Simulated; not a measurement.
# U-wB97X/def2-SVPD run of C3H3 (cyclopropenyl radical)

What is the electronic atomisation energy of C3H3 (cyclopropenyl radical) at U-wB97X/def2-SVPD? 

Program for the calculation: unnamed code.

30 further runs of the same task are left out: 30 set aside as unsound or not needed.

## 1. Starting point

C3H3: 6 atoms, total charge 0, spin state doublet. SMILES: `[CH]1C=C1`. Geometry: relaxed at PBE0-D4/def2-TZVP.

Bond lengths: C1–C2 1.451 Å, C1–C3 1.451 Å, C2–C3 1.307 Å, C1–H4 1.090 Å, C2–H5 1.077 Å, C3–H6 1.077 Å. Angles: C1–C2–C3 63.2°, C2–C1–C3 53.5°, C1–C3–C2 63.2°, C1–C2–H5 148.3°, C3–C2–H5 148.5°, C2–C1–H4 129.6°, C3–C1–H4 129.6°, C1–C3–H6 148.3°, C2–C3–H6 148.5°.

## 2. A single-point energy at U-wB97X/def2-SVPD

input.yaml

```yaml
crystal:
  periodic: [false, false, false]
  atoms:
    - {symbol: C, position_ang: [-0.672510, -0.511460, -0.389220]}
    - {symbol: C, position_ang: [0.569550, 0.236690, -0.449260]}
    - {symbol: C, position_ang: [0.154530, -0.120620, 0.737460]}
    - {symbol: H, position_ang: [-1.684210, -0.200530, -0.649440]}
    - {symbol: H, position_ang: [1.315420, 0.727680, -1.051860]}
    - {symbol: H, position_ang: [0.317210, -0.131770, 1.802310]}
basis:
  gaussian:
    orbitals: def2-SVPD
magnetization:
  spin_polarized: true
  initial_magnetization: 1
hamiltonian:
  xc: {name: wB97X}
accuracy: high
output: {orbitals: {seedname: orbitals}}
```

Started as:

```bash
$ dft run input.yaml --threads 1 --pin off --max-ram 3480MiB --events-out events.jsonl --progress --plain --runs-dir runs
```

The log of the run:

```text
Warning: RAYON_NUM_THREADS=1 ignored (pool sized by the plan → 1); use --threads N
Functional definition: wB97X
  name "wB97X"
  parameter omega = 0.3/bohr
  parameter cx = 0.157706
  parameter cx1 = 0.726479
  parameter cx2 = 1.04760
  parameter cx3 = -5.70635
  parameter cx4 = 13.2794
  parameter css1 = -4.33879
  parameter css2 = 18.2308
  parameter css3 = -31.7430
  parameter css4 = 17.2901
  parameter cos1 = 2.37031
  parameter cos2 = -11.3995
  parameter cos3 = 6.58405
  parameter cos4 = -3.78132
  exchange = spin_sum(e_x_unif_sr(omega)*poly(b97_u_x, 1 - cx, cx1, cx2, cx3, cx4)) + cx*exact_x_sr(omega)
      + exact_x_lr(omega)
  correlation = spin_sum(e_c_pw_same_spin*poly(b97_u_same, 1, css1, css2, css3, css4))
      + integral(e_c_pw_opposite_spin*poly(b97_u_opposite, 1, cos1, cos2, cos3, cos4))
1665 factors; integrals over basis functions are off by at most 3.0e-9 eV
335 factors; integrals over basis functions are off by at most 2.3e-9 eV
mean field evaluation 1: about -3150.2737 eV, gradient 1.8e1 eV
mean field evaluation 2: about -3151.4435 eV, gradient 1.1e1 eV
mean field evaluation 4: about -3152.0879 eV, gradient 7.0e-1 eV
mean field evaluation 8: about -3152.1782 eV, gradient 2.6e-2 eV
mean field evaluation 16: about -3152.1782 eV, gradient 1.4e-4 eV
mean field -3152.17822726 eV, -115.8404132288 hartree, gradient 9.1e-8 eV, S^2 0.753969; 0 other end points of the search recorded, 0 dependent functions left out
reference -3152.17822511 eV, -115.8404131495 hartree; 11, 10 occupied and 73, 74 virtual orbitals, 1665 factors
Total energy: -3152.17822511 eV, -115.8404131495 hartree
```

Wall time 22 s (1 thread of Arm Neoverse V2, shared host); peak memory 0.53 GiB.

## 3. The C atom

input.yaml

```yaml
basis:
  gaussian:
    orbitals: def2-SVPD
crystal:
  periodic: [false, false, false]
  atoms:
    - symbol: C
      position_ang: [0.000000, 0.000000, 0.000000]
magnetization:
  spin_polarized: true
  initial_magnetization: 2
accuracy: high
hamiltonian:
  xc: {name: wB97X}
```

Run the same way, it converges to -37.80235 Eh (log not shown).

## 4. The H atom, same level

run.yaml

```yaml
crystal:
  periodic: [false, false, false]
  atoms:
    - {symbol: H, position_ang: [0.000000, 0.000000, 0.000000]}
basis:
  gaussian: {orbitals: def2-SVPD}
hamiltonian: {xc: {name: wB97X}}
accuracy: high
magnetization: {spin_polarized: true, initial_magnetization: 1}
```

Run the same way, it converges to -0.50060 Eh (log not shown).

## 5. Outcome

Level: U-wB97X/def2-SVPD.

| quantity | value |
| --- | --- |
| molecule: total energy | -115.84041 Eh |
| molecule: HOMO energy (highest over α and β) | -7.10 eV |
| molecule: LUMO energy (lowest over α and β) | 1.50 eV |
| molecule: ⟨S²⟩ | 0.754 |
| C atom: total energy | -37.80235 Eh |
| C atom: ⟨S²⟩ | 2.006 |
| H atom: total energy | -0.50060 Eh |
| H atom: ⟨S²⟩ | 0.750 |
| electronic atomisation energy | 25.349 eV |

**Reading.** Taking the molecule apart into free atoms costs 25.35 eV (2446 kJ/mol), before zero-point energy and without spin-orbit coupling.
